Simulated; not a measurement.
# Iron, beta-Sn type under PBEsol: ground state and equation of state

The plan for iron in the beta-Sn type structure: relax it, solve it on a dense k-mesh, then scale the cell to 7 volumes from 88 to 112 % of the relaxed one and try a fit of the equation of state. Spin polarisation is left out, though the real metal is magnetic, so this state lies above the ground state. The k-meshes are 14×14×10 for the relaxation; 25×25×24 for the dense run; 17×17×17 for the volumes.

Program: an electronic-structure code. Level of theory: DFT PBEsol, plane waves (420 eV) with PAW, scalar-relativistic; PBE-made PAW files. These are calculated values, not measurements.

## (1) The system as given

It takes space group I4_1/amd (No. 141, tetragonal). Conventional cell: a = 4.491 Å, b = 4.491 Å, c = 2.452 Å, α = 90.00°, β = 90.00°, γ = 90.00°. Fe (site symmetry -4m2) has 6 Fe at 2.33 to 2.45 Å as nearest neighbours.

Coordinates:

```xyz
2
Lattice="-2.2456 2.2456 1.2261 2.2456 -2.2456 1.2261 2.2456 2.2456 -1.2261" Properties=species:S:1:pos:R:3 pbc="T T T"
Fe    0.0000    0.0000    0.0000
Fe    0.0000    2.2456    0.6130
```

## (2) Relaxing cell and atoms

File input.yaml:

```yaml
crystal:
  lattice:
    - [-2.245591907, 2.245591907, 1.2260931812]
    - [2.245591907, -2.245591907, 1.2260931812]
    - [2.245591907, 2.245591907, -1.2260931812]
  atoms:
    - { symbol: Fe, position: [0.0, 0.0, 0.0] }
    - { symbol: Fe, position: [0.75, 0.25, 0.5] }
hamiltonian:
  xc: pbesol
  pseudopotentials:
    kind: paw
    paw:
      Fe: "pseudopotentials/Fe.paw"
basis:
  ecutwfc: 420
  fft_grid_basis: typed
kpoints:
  mp_grid: { grid: [14, 14, 10], shift: [0, 0, 0] }
magnetization:
  spin_polarized: false
scf:
  occupations: { method: fermi_dirac, width: 0.1 }
relax:
  max_steps: 60
  f_tol: 0.01
  cell: {}
```

The program printed:

```text
Warning: <dir> the record states the generating functional pbe (its physics header spells it `PBE`), which answers neither for hamiltonian.xc's functional nor for the pbesol family's — results may be inconsistent (PPs are generated against a specific XC)
Warning: crystal.symmetry: narrowed to the stabiliser of the k-point mesh — unitary ops 16 → 4; excluded 12 operations that carry a point of the 14×14×10 mesh (shift [0, 0, 0]) off the mesh (the run samples exactly the mesh kpoints.mp_grid names, as under crystal.symmetry.detect: false, and its converged state has the mesh's symmetry, not the crystal's; ε∞, the Born charges and the force constants of a linear response (`dielectric:` by the response, `phonons.method: dfpt`) are averaged over those of the crystal's operations that the state keeps within a tolerance, where `mesh_tensors`, `unaveraged_element` or `gamma_mean_max_change_ev_ang2` stands beside them; a row that `dielectric.field_direction` solves alone is averaged likewise, with nothing beside; a Γ-centred mesh of equal divisions is mapped onto itself by every operation and keeps the whole group, as does a half-shifted one under kpoints.further_shifts: images)
Warning: RAYON_NUM_THREADS=2 ignored (pool sized by the plan → 2); use --threads N
Engine: dft, aarch64-unknown-linux-gnu
Pseudopotentials: kind: paw
Pseudopotential: Fe, paw, valence charge 16, recommended cutoff 420 eV (normal), <dir>
Functional definition: PBEsol
  exchange = pbesol_x
  correlation = pbesol_c
Crystal: 2 atoms, lattice volume = 24.731 Å³
Basis set: ecut = 420 eV, 485 PW (Γ), exchange–correlation on 48×48×48 points (8 copies of the dense FFT grid, shifted against one another)
Bands: 20, of which v1, the nominal top of the filled ones, is band 16 counted from 1 (15 counted from 0)
Symmetry: 4 space group operations
k-points: 534 of 1960
Non-local potential: Fe, projectors of the file, l = 0: 3, l = 1: 2, l = 2: 3, l = 3: 1
PAW form: soft (Blöchl's): semilocal exchange-correlation on the pseudo side does not see the compensation charge
PAW frozen core: Fe, regenerated for the run's functional, and the local potential with it (the file was generated under x = pbe(κ = 0.804, μ = 0.2195149727645171), c = pbe(β = 0.06672455060314922))
PAW one-centre angular grid: Fe, 590 points (default); XC on 64 Gauss nodes
Initial density: superposition of atomic densities (neutral atoms: chi_scale 0, normalization atom), corrected by the library's trained network
Initial wavefunctions: pseudopotential atomic-orbital guess
Functional: x = pbesol(κ = 0.804, μ = 0.12345679012345678), c = pbesol(β = 0.046)
SCF iter   1: F=—  HF=-8895.939436 eV  |F-HF|=—  |Δ(HF+E_count)|=         —  Δρ=2.52e-2  dr2=9.53e-2  ethr=1.77e-3  ⟨swp⟩=4.9  Hψ=87432  notcnv=0  defer=304
automatic band count: the SCF goes on with 24 bands, as 20 were too few: the levels above may hold too much charge
preconditioner: auto → none  [metal: Δε(μ)=0.001 eV  Ē_g=9.043 eV  σ=0.100 eV  W_gap=0.00  n_scr=8 (ndim 8)  ℏωp=29.9 eV  f_vac=0.000  D(μ)=5.83/eV (n_scr^D=126)  sad-step TF]
SCF iter   2: F=—  HF=-8895.923427 eV  |F-HF|=—  |Δ(HF+E_count)|=   1.60e-2  Δρ=1.13e-2  dr2=2.09e-2  ethr=2.98e-4  ⟨swp⟩=2.0  Hψ=19788  notcnv=0  defer=359
SCF iter   3: F=—  HF=-8895.919471 eV  |F-HF|=—  |Δ(HF+E_count)|=   3.96e-3  Δρ=2.41e-3  dr2=4.75e-4  ethr=6.53e-5  ⟨swp⟩=2.2  Hψ=17501  notcnv=0  defer=359
SCF iter   4: F=—  HF=-8895.919340 eV  |F-HF|=—  |Δ(HF+E_count)|=   1.30e-4  Δρ=1.03e-3  dr2=6.77e-5  ethr=1.49e-6  ⟨swp⟩=1.8  Hψ=16654  notcnv=0  defer=359
SCF iter   5: F=—  HF=-8895.919296 eV  |F-HF|=—  |Δ(HF+E_count)|=   4.43e-5  Δρ=2.55e-4  dr2=3.86e-6  ethr=2.11e-7  ⟨swp⟩=1.0  Hψ=12459  notcnv=0  defer=359
SCF iter   6: F=-8895.919296 eV  HF=-8895.919296 eV  |F-HF|=3.87e-8  |Δ(HF+E_count)|=   1.97e-7  Δρ=2.96e-5  dr2=5.37e-8  ethr=3.13e-10  ⟨swp⟩=4.2  Hψ=53209  notcnv=0
SCF 1 converged in 6 iterations: F = -8895.919296 eV  dr2 = 5.37e-8
relax step   1: F+E_penalty+E_count = -8895.91929595 eV  Δ(F+E_penalty+E_count) = +0.000e0 eV  max|allowed force component| = 5.449e-4 eV/Å  Δτ_max = 0.0000 Å  P = -25.132 GPa  Ω = 24.731 Å³  (6 SCF iters, dr2 threshold 1.00e-7 eV, accepted)
[... from here on, the SCF cycles and remarks between the steps are left out ...]
relax step   2: F+E_penalty+E_count = -8896.16971066 eV  Δ(F+E_penalty+E_count) = -2.504e-1 eV  max|allowed force component| = 5.783e-4 eV/Å  Δτ_max = 0.0000 Å  P = -10.312 GPa  Ω = 22.637 Å³  energy of the carried Pulay correction = +9.769e-4 eV  (6 SCF iters, dr2 threshold 2.00e-7 eV, accepted)
relax step   3: F+E_penalty+E_count = -8896.21562127 eV  Δ(F+E_penalty+E_count) = -4.591e-2 eV  max|allowed force component| = 6.775e-4 eV/Å  Δτ_max = 0.0000 Å  P = +4.614 GPa  Ω = 21.295 Å³  energy of the carried Pulay correction = +1.631e-3 eV  (6 SCF iters, dr2 threshold 2.00e-7 eV, accepted)
relax step   4: F+E_penalty+E_count = -8896.22255727 eV  Δ(F+E_penalty+E_count) = -6.936e-3 eV  max|allowed force component| = 7.413e-4 eV/Å  Δτ_max = 0.0000 Å  P = +0.661 GPa  Ω = 21.619 Å³  energy of the carried Pulay correction = +1.458e-3 eV  (6 SCF iters, dr2 threshold 2.00e-7 eV, accepted)
relax step   5: F+E_penalty+E_count = -8896.22457815 eV  Δ(F+E_penalty+E_count) = -2.021e-3 eV  max|allowed force component| = 9.035e-4 eV/Å  Δτ_max = 0.0000 Å  P = -0.115 GPa  Ω = 21.702 Å³  energy of the carried Pulay correction = +1.405e-3 eV  (6 SCF iters, dr2 threshold 2.00e-7 eV, accepted)
relax step   6: F+E_penalty+E_count = -8896.22670218 eV  Δ(F+E_penalty+E_count) = -2.124e-3 eV  max|allowed force component| = 1.491e-6 eV/Å  Δτ_max = 0.0000 Å  P = +0.011 GPa  Ω = 21.695 Å³  energy of the carried Pulay correction = +1.405e-3 eV  (6 SCF iters, dr2 threshold 2.00e-7 eV, accepted)
relax step   7: F+E_penalty+E_count = -8896.28698642 eV  Δ(F+E_penalty+E_count) = -6.028e-2 eV  max|allowed force component| = 3.708e-3 eV/Å  Δτ_max = 0.0000 Å  P = -0.250 GPa  Ω = 21.617 Å³  energy of the carried Pulay correction = +1.444e-3 eV  (6 SCF iters, dr2 threshold 2.00e-7 eV, accepted)
relax step   8: F+E_penalty+E_count = -8896.42527350 eV  Δ(F+E_penalty+E_count) = -1.383e-1 eV  max|allowed force component| = 1.359e-3 eV/Å  Δτ_max = 0.0004 Å  P = -0.392 GPa  Ω = 21.398 Å³  energy of the carried Pulay correction = +1.557e-3 eV  (6 SCF iters, dr2 threshold 2.00e-7 eV, accepted)
relax step   9: F+E_penalty+E_count = -8896.62864241 eV  Δ(F+E_penalty+E_count) = -2.034e-1 eV  max|allowed force component| = 6.324e-3 eV/Å  Δτ_max = 0.0004 Å  P = +0.545 GPa  Ω = 20.979 Å³  energy of the carried Pulay correction = +1.785e-3 eV  (6 SCF iters, dr2 threshold 2.00e-7 eV, accepted)
relax step  10: F+E_penalty+E_count = -8896.91772523 eV  Δ(F+E_penalty+E_count) = -2.891e-1 eV  max|allowed force component| = 1.556e-2 eV/Å  Δτ_max = 0.0002 Å  P = +1.843 GPa  Ω = 20.404 Å³  energy of the carried Pulay correction = +2.105e-3 eV  (6 SCF iters, dr2 threshold 2.00e-7 eV, accepted)
relax step  11: F+E_penalty+E_count = -8897.15735309 eV  Δ(F+E_penalty+E_count) = -2.396e-1 eV  max|allowed force component| = 9.277e-3 eV/Å  Δτ_max = 0.0003 Å  P = +5.417 GPa  Ω = 19.705 Å³  energy of the carried Pulay correction = +2.507e-3 eV  (6 SCF iters, dr2 threshold 2.00e-7 eV, accepted)
relax step  12: F+E_penalty+E_count = -8897.18292564 eV  Δ(F+E_penalty+E_count) = -2.557e-2 eV  max|allowed force component| = 3.606e-3 eV/Å  Δτ_max = 0.0012 Å  P = -4.454 GPa  Ω = 19.908 Å³  energy of the carried Pulay correction = +2.439e-3 eV  (6 SCF iters, dr2 threshold 2.00e-7 eV, accepted)
relax step  13: F+E_penalty+E_count = -8897.19497751 eV  Δ(F+E_penalty+E_count) = -1.205e-2 eV  max|allowed force component| = 9.325e-4 eV/Å  Δτ_max = 0.0004 Å  P = +0.123 GPa  Ω = 19.776 Å³  energy of the carried Pulay correction = +2.493e-3 eV  (6 SCF iters, dr2 threshold 2.00e-7 eV, accepted)
relax step  14: F+E_penalty+E_count = -8897.19506152 eV  Δ(F+E_penalty+E_count) = -8.401e-5 eV  max|allowed force component| = 4.281e-4 eV/Å  Δτ_max = 0.0000 Å  P = +0.120 GPa  Ω = 19.764 Å³  energy of the carried Pulay correction = +2.499e-3 eV  (6 SCF iters, dr2 threshold 2.00e-7 eV, accepted)
relax step  15: F+E_penalty+E_count = -8897.19513705 eV  Δ(F+E_penalty+E_count) = -7.553e-5 eV  max|allowed force component| = 2.621e-4 eV/Å  Δτ_max = 0.0000 Å  P = -0.005 GPa  Ω = 19.773 Å³  energy of the carried Pulay correction = +2.495e-3 eV  (6 SCF iters, dr2 threshold 2.00e-7 eV, accepted)
relax step  16: F+E_penalty+E_count = -8897.29328546 eV  Δ(F+E_penalty+E_count) = -9.815e-2 eV  max|allowed force component| = 1.165e-4 eV/Å  Δτ_max = 0.0000 Å  P = +6.332 GPa  Ω = 19.773 Å³  stress off target by 1.75e1 GPa  SCF on the basis re-selected at this cell (its energy is not comparable with the rows above)  (7 SCF iters)
relax step  17: F+E_penalty+E_count = -8897.32177441 eV  Δ(F+E_penalty+E_count) = -2.849e-2 eV  max|allowed force component| = 1.054e-3 eV/Å  Δτ_max = 0.0000 Å  P = +2.657 GPa  Ω = 19.960 Å³  energy of the carried Pulay correction = -1.179e-4 eV  (6 SCF iters, dr2 threshold 2.00e-7 eV, accepted)
relax step  18: F+E_penalty+E_count = -8897.32669457 eV  Δ(F+E_penalty+E_count) = -4.920e-3 eV  max|allowed force component| = 3.054e-4 eV/Å  Δτ_max = 0.0000 Å  P = -0.447 GPa  Ω = 20.149 Å³  energy of the carried Pulay correction = -2.538e-4 eV  (6 SCF iters, dr2 threshold 2.00e-7 eV, accepted)
relax step  19: F+E_penalty+E_count = -8897.32683256 eV  Δ(F+E_penalty+E_count) = -1.380e-4 eV  max|allowed force component| = 2.717e-4 eV/Å  Δτ_max = 0.0000 Å  P = +0.098 GPa  Ω = 20.111 Å³  energy of the carried Pulay correction = -2.194e-4 eV  (6 SCF iters, dr2 threshold 2.00e-7 eV, accepted)
relax step  20: F+E_penalty+E_count = -8897.32682998 eV  Δ(F+E_penalty+E_count) = +2.579e-6 eV  max|allowed force component| = 6.512e-5 eV/Å  Δτ_max = 0.0000 Å  P = -0.001 GPa  Ω = 20.118 Å³  energy of the carried Pulay correction = -2.255e-4 eV  (6 SCF iters, dr2 threshold 5.55e-8 eV, accepted)
relax step  21: F+E_penalty+E_count = -8897.32729538 eV  Δ(F+E_penalty+E_count) = -4.654e-4 eV  max|allowed force component| = 5.359e-5 eV/Å  Δτ_max = 0.0000 Å  P = +0.045 GPa  Ω = 20.118 Å³  stress off target by 1.52e-1 GPa  SCF on the basis re-selected at this cell (its energy is not comparable with the rows above)  (6 SCF iters)
relax step  22: F+E_penalty+E_count = -8897.32729695 eV  Δ(F+E_penalty+E_count) = -1.568e-6 eV  max|allowed force component| = 8.943e-6 eV/Å  Δτ_max = 0.0000 Å  P = +0.001 GPa  Ω = 20.121 Å³  energy of the carried Pulay correction = -1.502e-6 eV  (6 SCF iters, dr2 threshold 5.80e-8 eV, accepted)
relax step  23: F+E_penalty+E_count = -8897.32729899 eV  Δ(F+E_penalty+E_count) = -2.045e-6 eV  max|allowed force component| = 9.328e-6 eV/Å  Δτ_max = 0.0000 Å  P = +0.001 GPa  Ω = 20.121 Å³  stress off target by 3.68e-3 GPa  SCF on the basis re-selected at this cell (its energy is not comparable with the rows above)  (7 SCF iters)
basis re-selected at this cell: Δ(F+E_penalty+E_count) = -2.045e-6 eV, ΔP = -0.000 GPa vs the last step (what re-selecting the basis moved, of the pressure what is left beyond the Pulay correction that the steps carried, after the strain that the cell walked since its last selection, with what the two solves' SCF thresholds leave and, on support functions, any second-order correction that the steps lacked; it is no measure of the basis error at this ecutwfc). This SCF's stress stands 3.68e-3 GPa from its target on what of the cell is left free (relax.cell.stress_tol is 5.00e-2 GPa) and its largest allowed force component is 9.33e-6 eV/Å (relax.f_tol is 1.00e-2 eV/Å): within both
SCF converged after 7 iterations
Free energy (F): -8897.327299 eV
Harris-Foulkes:  -8897.327299 eV  (|F-HF|=1.82e-12)
Internal energy: -8897.203834 eV  (E = F + TS)
E sigma→0 (E₀):  -8897.265566 eV
Entropy (-TS):   -0.123465 eV (-61.733 meV/atom)
Fermi energy:    21.260633 eV
--- Per-component energies (eV) ---
  E_band       = -343.634898
  E_kinetic    = 712.577849
  E_local      = -3833.662810  (includes V_loc(G=0)·N_el)
  E_nonlocal   = 430.293389
  E_hartree    = 1621.554711
  E_xc         = -237.960171
  E_vxc        = -307.839429  (∫ρ·V_xc dr)
  E_paw        = -2665.012954  (= ΣΔE_a)
  E_vpaw       = -588.115139  (= ΣTr[D̂ρ^β])
  E_aug_tail   = 0.001829  (compensation charges beyond the density's cutoff)
  E_ewald      = -4925.354078
  E_core_change = 0.358403  (= ΣΔE_core)
  E_smearing   = -0.123465  (= −TS)
  E_closure    = 0.000000  (closes the sum)
  Σ components = -8897.327299   (vs F -8897.327299, Δ=0.00e0)
--- Forces (eV/Å), atoms counted from 1 ---
  atom   1  Fe    -0.00000933     0.00000933     0.00000000
  atom   2  Fe     0.00000933    -0.00000933    -0.00000000
  max |Σ_I F_I| component: 0.00e0 eV/Å
--- Stress (GPa, compression-positive) ---
        0.001686      -0.001995      -0.000092
       -0.001995       0.001686      -0.000092
       -0.000092      -0.000092      -0.000028
  P = ⅓ Tr σ = 0.0011 GPa (0.011 kbar)
--- Relaxed structure (20 steps of the walk, 20 accepted, 3 SCFs on fresh bases) ---
  F+E_penalty+E_count = -8897.32729899 eV   max|allowed force component| = 9.328e-6 eV/Å   (the final SCF, on the basis selected at the relaxed cell)
  cell:  # Å, volume = 20.1206 Å³
    - [-2.810618736568555, 2.8096690635828927, 1.1985641765879114]
    - [2.8096690635828927, -2.810618736568555, 1.1985641765879114]
    - [1.4939238193316384, 1.4939238193316384, -1.2003035044005113]
  atoms:
    - { symbol: Fe, position: [-1.7118033237900958e-5, 1.711803323790098e-5, 1.3552516623502818e-20] }
    - { symbol: Fe, position: [0.7500171180332378, 0.24998288196676186, 0.4999999999999997] }
```

Run time: 3.4 min. Hardware: 2 threads of Arm Neoverse V1, shared host; peak memory 0.54 GiB.

The steps of the relaxation:

```
step  energy change (meV/atom)  largest force (eV/Å)  pressure (GPa)  volume (Å³/atom)
   1                      0.00                0.0005          -25.13            12.366
   2                   -125.21                0.0006          -10.31            11.318
   3                   -148.16                0.0007            4.61            10.647
   4                   -151.63                0.0007            0.66            10.809
   5                   -152.64                0.0009           -0.12            10.851
   6                   -153.70                0.0000            0.01            10.847
   7                   -183.85                0.0037           -0.25            10.808
   8                   -252.99                0.0014           -0.39            10.699
   9                   -354.67                0.0063            0.54            10.489
  10                   -499.21                0.0156            1.84            10.202
  11                   -619.03                0.0093            5.42             9.853
  12                   -631.81                0.0036           -4.45             9.954
  13                   -637.84                0.0009            0.12             9.888
  14                   -637.88                0.0004            0.12             9.882
  15                   -637.92                0.0003            0.00             9.886
  16                   -686.99                0.0001            6.33             9.886
  17                   -701.24                0.0011            2.66             9.980
  18                   -703.70                0.0003           -0.45            10.074
  19                   -703.77                0.0003            0.10            10.056
  20                   -703.77                0.0001            0.00            10.059
  21                   -704.00                0.0001            0.05            10.059
  22                   -704.00                0.0000            0.00            10.060
  23                   -704.00                0.0000            0.00            10.060
```

Steps that repeat a cell are solved on a basis chosen anew, so their changes of energy are no gain of the relaxation.

The cell of the run, before and after:

|  | before | after | change |
| --- | --- | --- | --- |
| a (Å) | 3.404 | 4.151 | +21.9 % |
| b (Å) | 3.404 | 4.151 | +21.9 % |
| c (Å) | 3.404 | 2.430 | -28.6 % |
| α (°) | 97.45 | 98.21 | +0.8 % |
| β (°) | 97.45 | 98.21 | +0.8 % |
| γ (°) | 137.78 | 146.43 | +6.3 % |
| volume (Å³/atom) | 12.366 | 10.060 | -18.6 % |
| shortest distance (Å) | 2.328 | 2.329 | +0.0 % |
| space group (spins left aside) | I4_1/amd | Fddd | changed |

## (3) Dense single point

File input.yaml:

```yaml
crystal:
  lattice:
    - [-2.8106187366, 2.8096690636, 1.1985641766]
    - [2.8096690636, -2.8106187366, 1.1985641766]
    - [1.4939238193, 1.4939238193, -1.2003035044]
  atoms:
    - { symbol: Fe, position: [0.999982882, 1.7118e-05, 0.0] }
    - { symbol: Fe, position: [0.750017118, 0.249982882, 0.5] }
hamiltonian:
  xc: pbesol
  pseudopotentials:
    kind: paw
    paw:
      Fe: "pseudopotentials/Fe.paw"
basis:
  ecutwfc: 420
  fft_grid_basis: typed
kpoints:
  mp_grid: { grid: [25, 25, 24], shift: [0, 0, 0] }
magnetization:
  spin_polarized: false
scf:
  occupations: { method: fermi_dirac, width: 0.1 }
```

The program printed, shortened:

```text
Warning: <dir> the record states the generating functional pbe (its physics header spells it `PBE`), which answers neither for hamiltonian.xc's functional nor for the pbesol family's — results may be inconsistent (PPs are generated against a specific XC)
Warning: RAYON_NUM_THREADS=2 ignored (pool sized by the plan → 2); use --threads N
[...]
Pseudopotentials: kind: paw
Pseudopotential: Fe, paw, valence charge 16, recommended cutoff 420 eV (normal), <dir>
Functional definition: PBEsol
[...]
Crystal: 2 atoms, lattice volume = 20.121 Å³
Basis set: ecut = 420 eV, 375 PW (Γ)
Bands: 20, of which v1, the nominal top of the filled ones, is band 16 counted from 1 (15 counted from 0)
Symmetry: 4 space group operations
Space group: C2/c (ITA 15), of the structure as read, at distance tolerance 2.7e-5 Å
k-points: 3913 of 15000
[...]
SCF iter   1: F=—  HF=-8897.339352 eV  |F-HF|=—  |Δ(HF+E_count)|=         —  Δρ=2.08e-2  dr2=4.47e-2  ethr=1.77e-3  ⟨swp⟩=4.1  Hψ=293607  notcnv=0
[...]
SCF iter   6: F=-8897.329730 eV  HF=-8897.329730 eV  |F-HF|=1.31e-8  |Δ(HF+E_count)|=   1.29e-7  Δρ=1.27e-5  dr2=1.53e-8  ethr=3.13e-10  ⟨swp⟩=2.3  Hψ=252104  notcnv=0
[...]
SCF converged after 6 iterations
Free energy (F): -8897.329730 eV
[...]
E sigma→0 (E₀):  -8897.269559 eV
Entropy (-TS):   -0.120341 eV (-60.170 meV/atom)
Fermi energy:    21.262540 eV
[...]
```

It took 51 s on 2 threads of Arm Neoverse V1, shared host; peak memory 1.5 GiB.

## (4) Equation of state: 88 %

File input.yaml:

```yaml
crystal:
  lattice:
    - [-2.693370885, 2.6924608286, 1.1485648391]
    - [2.6924608286, -2.693370885, 1.1485648391]
    - [1.4316032506, 1.4316032506, -1.1502316091]
  atoms:
    - { symbol: Fe, position: [0.999982882, 1.7118e-05, 0.0] }
    - { symbol: Fe, position: [0.750017118, 0.249982882, 0.5] }
hamiltonian:
  xc: pbesol
  pseudopotentials:
    kind: paw
    paw:
      Fe: "pseudopotentials/Fe.paw"
basis:
  ecutwfc: 420
  fft_grid_basis: typed
kpoints:
  mp_grid: { grid: [17, 17, 17], shift: [0, 0, 0] }
magnetization:
  spin_polarized: false
scf:
  occupations: { method: fermi_dirac, width: 0.1 }
  lower_state_search: "off"
output:
  stress: true
```

The program printed, shortened:

```text
Warning: <dir> the record states the generating functional pbe (its physics header spells it `PBE`), which answers neither for hamiltonian.xc's functional nor for the pbesol family's — results may be inconsistent (PPs are generated against a specific XC)
Warning: RAYON_NUM_THREADS=2 ignored (pool sized by the plan → 2); use --threads N
[...]
Pseudopotentials: kind: paw
Pseudopotential: Fe, paw, valence charge 16, recommended cutoff 420 eV (normal), <dir>
Functional definition: PBEsol
[...]
Crystal: 2 atoms, lattice volume = 17.706 Å³
Basis set: ecut = 420 eV, 341 PW (Γ)
Bands: 20, of which v1, the nominal top of the filled ones, is band 16 counted from 1 (15 counted from 0)
Symmetry: 4 space group operations
Space group: C2/c (ITA 15), of the structure as read, at distance tolerance 2.6e-5 Å
k-points: 1305 of 4913
[...]
SCF iter   1: F=—  HF=-8896.997229 eV  |F-HF|=—  |Δ(HF+E_count)|=         —  Δρ=2.70e-2  dr2=6.59e-2  ethr=1.77e-3  ⟨swp⟩=4.4  Hψ=99280  notcnv=0
[...]
SCF iter   6: F=-8896.982447 eV  HF=-8896.982447 eV  |F-HF|=1.65e-8  |Δ(HF+E_count)|=   8.56e-8  Δρ=1.51e-5  dr2=2.08e-8  ethr=3.13e-10  ⟨swp⟩=3.7  Hψ=116932  notcnv=0
[...]
SCF converged after 6 iterations
Free energy (F): -8896.982447 eV
[...]
E sigma→0 (E₀):  -8896.931841 eV
Entropy (-TS):   -0.101211 eV (-50.606 meV/atom)
Fermi energy:    24.735985 eV
[...]
--- Stress (GPa, compression-positive) ---
       52.732824      -0.713846       0.239601
       -0.713846      52.732824       0.239601
        0.239601       0.239601      50.095341
  P = ⅓ Tr σ = 51.8537 GPa (518.537 kbar)
```

Run time: 17 s. Hardware: 2 threads of Arm Neoverse V1, shared host; peak memory 0.66 GiB.

[end of part 1 of 2]
